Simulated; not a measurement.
# CoNiGe4: the cost of one run

Method: DFT PBE, scalar-relativistic, plane waves, PAW, unless a step names another level.

## (1) Starting point

It takes space group Aea2 (No. 41, orthorhombic). Conventional cell: a = 5.722 Å, b = 5.726 Å, c = 10.942 Å, α = 90.00°, β = 90.00°, γ = 90.00°. Around Co (site symmetry 2) lie 8 Ge at 2.48 to 2.49 Å and 1 Ni at 2.55 Å. Around Ni (site symmetry 2) lie 8 Ge at 2.49 to 2.53 Å and 1 Co at 2.55 Å. Ge (site symmetry 1) has 2 Co at 2.49 Å and 2 Ni at 2.52 to 2.53 Å and 3 Ge at 2.54 to 2.89 Å as nearest neighbours. Ge (site symmetry 1) is surrounded by 2 Co at 2.48 to 2.49 Å and 2 Ni at 2.49 to 2.52 Å and 6 Ge at 2.79 to 2.89 Å.

As a file:

```cif
data_structure
_symmetry_space_group_name_H-M 'P 1'
_symmetry_Int_Tables_number 1
_cell_length_a 5.7224
_cell_length_b 6.1748
_cell_length_c 6.1748
_cell_angle_alpha 55.244
_cell_angle_beta 90.000
_cell_angle_gamma 90.000
_cell_volume 179.26
loop_
_atom_site_label
_atom_site_type_symbol
_atom_site_fract_x
_atom_site_fract_y
_atom_site_fract_z
_atom_site_occupancy
Co1 Co 0.00000 0.61597 0.61597 1
Co2 Co 0.50000 0.11597 0.11597 1
Ni1 Ni 0.00000 0.38309 0.38309 1
Ni2 Ni 0.50000 0.88309 0.88309 1
Ge1 Ge 0.34288 0.65932 0.34594 1
Ge2 Ge 0.65712 0.34594 0.65932 1
Ge3 Ge 0.84288 0.84594 0.15932 1
Ge4 Ge 0.15712 0.15932 0.84594 1
Ge5 Ge 0.25325 0.49847 0.99722 1
Ge6 Ge 0.74675 0.99722 0.49847 1
Ge7 Ge 0.75325 0.49722 0.99847 1
Ge8 Ge 0.24675 0.99847 0.49722 1
```

The cell was relaxed beforehand at this level, from a generated guess; it needn't be the stable form of this composition. At a tolerance of 0.05 Å it has space group Aea2 (No. 41); it has 14.94 Å³/atom, an uncorrected energy of -0.17 eV/atom over the elements.

## (2) Electronic structure at the relaxed geometry

Input file input.yaml:

```yaml
crystal:
  lattice:
    - [5.7223910429, 0.0, 0.0]
    - [0.0, 2.8628852258, 5.4710545499]
    - [0.0, -2.8628852258, 5.4710545499]
  atoms:
    - { symbol: Co, position: [0.0, 0.6159651692, 0.6159651692] }
    - { symbol: Co, position: [0.5, 0.1159651692, 0.1159651692] }
    - { symbol: Ni, position: [0.0, 0.383091458, 0.383091458] }
    - { symbol: Ni, position: [0.5, 0.883091458, 0.883091458] }
    - { symbol: Ge, position: [0.342883967, 0.6593154448, 0.3459381941] }
    - { symbol: Ge, position: [0.657116033, 0.3459381941, 0.6593154448] }
    - { symbol: Ge, position: [0.842883967, 0.8459381941, 0.1593154448] }
    - { symbol: Ge, position: [0.157116033, 0.1593154448, 0.8459381941] }
    - { symbol: Ge, position: [0.2532464845, 0.498471914, 0.9972178199] }
    - { symbol: Ge, position: [0.7467535155, 0.9972178199, 0.498471914] }
    - { symbol: Ge, position: [0.7532464845, 0.4972178199, 0.998471914] }
    - { symbol: Ge, position: [0.2467535155, 0.998471914, 0.4972178199] }
basis:
  ecutwfc: 420
kpoints:
  mp_grid: { grid: [8, 8, 8] }
  band_path:
    path:
      - [[0.0, 0.0, 0.0], [0.0, 0.5, 0.5], [0.0, 0.6815449, 0.3184551]]
      - [[0.0, 0.3184551, -0.3184551], [0.0, 0.0, 0.0], [0.5, 0.0, 0.0], [0.5, 0.3184551, -0.3184551]]
      - [[0.5, 0.6815449, 0.3184551], [0.5, 0.5, 0.5], [0.0, 0.5, 0.5]]
      - [[0.0, 0.0, 0.0], [0.0, 0.5, 0.0], [0.5, 0.5, 0.0], [0.5, 0.0, 0.0], [0.5, 0.5, 0.5]]
    npoints: 10
hamiltonian:
  xc: pbe
scf:
  occupations: { method: gaussian, width: 0.1 }
  n_extra_bands: 30
output:
  forces: true
  stress: true
  eigenvalues: true
  populations: true
  dos: { projected: true, de: 0.02, nscf_kmesh: { grid: [10, 10, 10] } }
  bader: false
  write_density: true
  write_potential: true
  elf: true
  volumetric_format: npy
```

The run is started by

```
dft run input.yaml --threads 4 --pin off --max-ram 8192MiB --backend cpu --events-out ev --progress --plain --runs-dir out
```

What time and memory should one allow on 4 threads of Arm Neoverse V2, shared host?

About 4.1 min, with a peak of 3 GiB.
